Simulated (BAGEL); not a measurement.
# BF3H3N (SMILES [NH3+][B-](F)(F)F): HF/6-31G(d) (density fitting with qzvpp-jkfit, spherical functions)

Aim: the energy change on altering one bond length of BF3H3N at HF/6-31G* (density fitting with qzvpp-jkfit, spherical functions), from 2 runs. 

The calculation is run with BAGEL 1.2.2.

## Step 1: The molecule

BF3H3N: 8 atoms, total charge 0, spin state singlet. SMILES: `[NH3+][B-](F)(F)F`. The shape is that of a PBE0-D4/def2-TZVP optimisation.

Bond lengths: N1–B2 1.674 Å, B2–F3 1.368 Å, B2–F4 1.368 Å, B2–F5 1.368 Å, N1–H6 1.015 Å, N1–H7 1.015 Å, N1–H8 1.015 Å. Some angles: N1–B2–F3 104.1°, N1–B2–F4 104.1°, N1–B2–F5 104.1°, F3–B2–F4 114.2°, F3–B2–F5 114.2°, F4–B2–F5 114.2°, B2–N1–H6 110.1°, B2–N1–H7 110.1°, B2–N1–H8 110.1°, H6–N1–H7 108.9°.

## Step 2: The energy at HF/6-31G(d) (density fitting with qzvpp-jkfit, spherical functions)

Contents of job.json:

```json
{ "bagel" : [

{
  "title" : "molecule",
  "basis" : "6-31gs.json",
  "df_basis" : "qzvpp-jkfit",
  "angstrom" : true,
  "geometry" : [
    { "atom" : "N", "xyz" : [   -0.501800,   -0.052400,    0.645700 ] },
    { "atom" : "B", "xyz" : [    0.531500,    0.038700,   -0.668100 ] },
    { "atom" : "F", "xyz" : [    1.521100,   -0.860400,   -0.378100 ] },
    { "atom" : "F", "xyz" : [   -0.251400,   -0.312100,   -1.733900 ] },
    { "atom" : "F", "xyz" : [    0.943600,    1.343300,   -0.679400 ] },
    { "atom" : "H", "xyz" : [   -1.280300,    0.587300,    0.522000 ] },
    { "atom" : "H", "xyz" : [   -0.006300,    0.194600,    1.496700 ] },
    { "atom" : "H", "xyz" : [   -0.864300,   -0.996100,    0.739300 ] }
  ]
},
{ "title" : "hf" },
{ "title" : "print", "file" : "orbitals.molden", "orbitals" : true }

]}
```

The basis set 6-31G* is read from a file made from the Basis Set Exchange's data (not shown).

The run is started by

```sh
$ BAGEL_NUM_THREADS=1 BAGEL job.json > job.out
```

The log of the run:

```text
* using 1 threads per process

  ===============================================================
  ===============================================================

  *** Geometry ***

  { "atom" : "N", "xyz" : [     -0.948265,     -0.099022,      1.220196 ] },
  { "atom" : "B", "xyz" : [      1.004389,      0.073132,     -1.262526 ] },
  { "atom" : "F", "xyz" : [      2.874462,     -1.625920,     -0.714505 ] },
  { "atom" : "F", "xyz" : [     -0.475077,     -0.589784,     -3.276596 ] },
  { "atom" : "F", "xyz" : [      1.783146,      2.538469,     -1.283880 ] },
  { "atom" : "H", "xyz" : [     -2.419416,      1.109836,      0.986437 ] },
  { "atom" : "H", "xyz" : [     -0.011905,      0.367741,      2.828353 ] },
  { "atom" : "H", "xyz" : [     -1.633290,     -1.882356,      1.397075 ] },

  Number of auxiliary basis functions:      437

  Since a DF basis is specified, we compute 2- and 3-index integrals:
    o Being stored without compression. Storage requirement is 0.020 GB

  Number of basis functions:       76
  Number of electrons      :       42

    * METHOD: MOLECULE                             0.17

  *** RHF ***

  === Nuclear Repulsion ===
   191.4391230846

      * DIIS with orbital gradients will be used.

  === RHF iteration (6-31gs.json) ===
      0       -379.12664980          0.02533837           0.05
      1       -379.33597462          0.01389571           0.05
      2       -379.40587082          0.00133225           0.05
      3       -379.40677814          0.00041296           0.05
      4       -379.40684551          0.00007691           0.05
      5       -379.40684944          0.00002088           0.05
      6       -379.40684979          0.00000617           0.05
      7       -379.40684982          0.00000137           0.05
      8       -379.40684982          0.00000063           0.05
      9       -379.40684982          0.00000016           0.05
     10       -379.40684982          0.00000005           0.05
     11       -379.40684982          0.00000001           0.05
     12       -379.40684982          0.00000000           0.05
    * SCF iteration converged.

    * Permanent dipole moment:
           (    1.542611,     0.136216,    -1.961783) a.u.

    * METHOD: HF                                   0.80

    * METHOD: PRINT                                0.01

  ===============================================================
```

Wall time 1.1 s (1 thread of Arm Neoverse V2, shared host); peak memory 0.096 GiB.

## Step 3: The distorted shape at the same level

Contents of input.json:

```json
{ "bagel": [

{
  "title": "molecule",
  "basis": "6-31gs.json",
  "df_basis": "qzvpp-jkfit",
  "angstrom": true,
  "geometry": [
    { "atom": "N", "xyz": [   -0.898177,   -0.249988,   -0.035060 ] },
    { "atom": "B", "xyz": [    0.135123,   -0.158888,   -1.348860 ] },
    { "atom": "F", "xyz": [    1.124723,   -1.057988,   -1.058860 ] },
    { "atom": "F", "xyz": [   -0.647777,   -0.509688,   -2.414660 ] },
    { "atom": "F", "xyz": [    0.547223,    1.145712,   -1.360160 ] },
    { "atom": "H", "xyz": [   -1.676677,    0.389712,   -0.158760 ] },
    { "atom": "H", "xyz": [   -0.006300,    0.194600,    1.496700 ] },
    { "atom": "H", "xyz": [   -1.260677,   -1.193688,    0.058540 ] }
  ]
},
{ "title": "hf" },
{ "title": "print", "file": "orbitals.molden", "orbitals": true }

]}
```

The basis set 6-31G* is read from a file made from the Basis Set Exchange's data (not shown).

The run is started by

```sh
$ BAGEL_NUM_THREADS=1 BAGEL input.json > input.out
```

The log of the run:

```text
* using 1 threads per process

  ===============================================================
  ===============================================================

  *** Geometry ***

  { "atom" : "N", "xyz" : [     -1.697309,     -0.472409,     -0.066254 ] },
  { "atom" : "B", "xyz" : [      0.255345,     -0.300255,     -2.548976 ] },
  { "atom" : "F", "xyz" : [      2.125418,     -1.999308,     -2.000955 ] },
  { "atom" : "F", "xyz" : [     -1.224121,     -0.963171,     -4.563046 ] },
  { "atom" : "F", "xyz" : [      1.034102,      2.165082,     -2.570330 ] },
  { "atom" : "H", "xyz" : [     -3.168460,      0.736449,     -0.300013 ] },
  { "atom" : "H", "xyz" : [     -0.011905,      0.367741,      2.828353 ] },
  { "atom" : "H", "xyz" : [     -2.382334,     -2.255743,      0.110625 ] },

  Number of auxiliary basis functions:      437

  Since a DF basis is specified, we compute 2- and 3-index integrals:
    o Being stored without compression. Storage requirement is 0.020 GB

  Number of basis functions:       76
  Number of electrons      :       42

    * METHOD: MOLECULE                             0.17

  *** RHF ***

  === Nuclear Repulsion ===
   188.5942617645

      * DIIS with orbital gradients will be used.

  === RHF iteration (6-31gs.json) ===
      0       -378.90689203          0.02622593           0.05
      1       -379.14146571          0.01585974           0.05
      2       -379.23764914          0.00167300           0.05
      3       -379.23976053          0.00091096           0.05
      4       -379.24013701          0.00018100           0.05
      5       -379.24017660          0.00005951           0.05
      6       -379.24017996          0.00001590           0.05
      7       -379.24018016          0.00000478           0.05
      8       -379.24018017          0.00000194           0.05
      9       -379.24018018          0.00000094           0.05
     10       -379.24018018          0.00000050           0.05
     11       -379.24018018          0.00000018           0.05
     12       -379.24018018          0.00000006           0.05
     13       -379.24018018          0.00000002           0.05
     14       -379.24018018          0.00000001           0.05
    * SCF iteration converged.

    * Permanent dipole moment:
           (    1.401533,     0.061475,    -2.236153) a.u.

    * METHOD: HF                                   0.87

    * METHOD: PRINT                                0.01

  ===============================================================
```

Run time: 1.2 s. Hardware: 1 thread of Arm Neoverse V2, shared host; peak memory 0.095 GiB.

## Step 4: Results

Level: HF/6-31G* (density fitting with qzvpp-jkfit, spherical functions).

| quantity | value |
| --- | --- |
| first shape: total energy | -379.40685 Eh |
| first shape: dipole moment | 6.35 D |
| first shape: HOMO energy | -14.89 eV |
| first shape: LUMO energy | 4.49 eV |
| first shape: HOMO–LUMO gap | 19.38 eV |
| distorted shape: total energy | -379.24018 Eh |
| distorted shape: dipole moment | 6.71 D |
| distorted shape: HOMO energy | -13.70 eV |
| distorted shape: LUMO energy | -0.73 eV |
| distorted shape: HOMO–LUMO gap | 12.97 eV |
| energy change with the N1–H7 bond stretched from 1.015 to 1.827 Å | 4.535 eV |

What this shows: One bond (distorted shape) is far stretched, which a spin-restricted single reference describes badly; a broken-symmetry solution may lie lower. With the N1–H7 bond stretched from 1.015 to 1.827 Å the energy rises by 4.54 eV (105 kcal/mol). The first shape isn't relaxed at this level, so the change isn't measured from a minimum. A restricted reference can't describe the breaking bond well at this length.
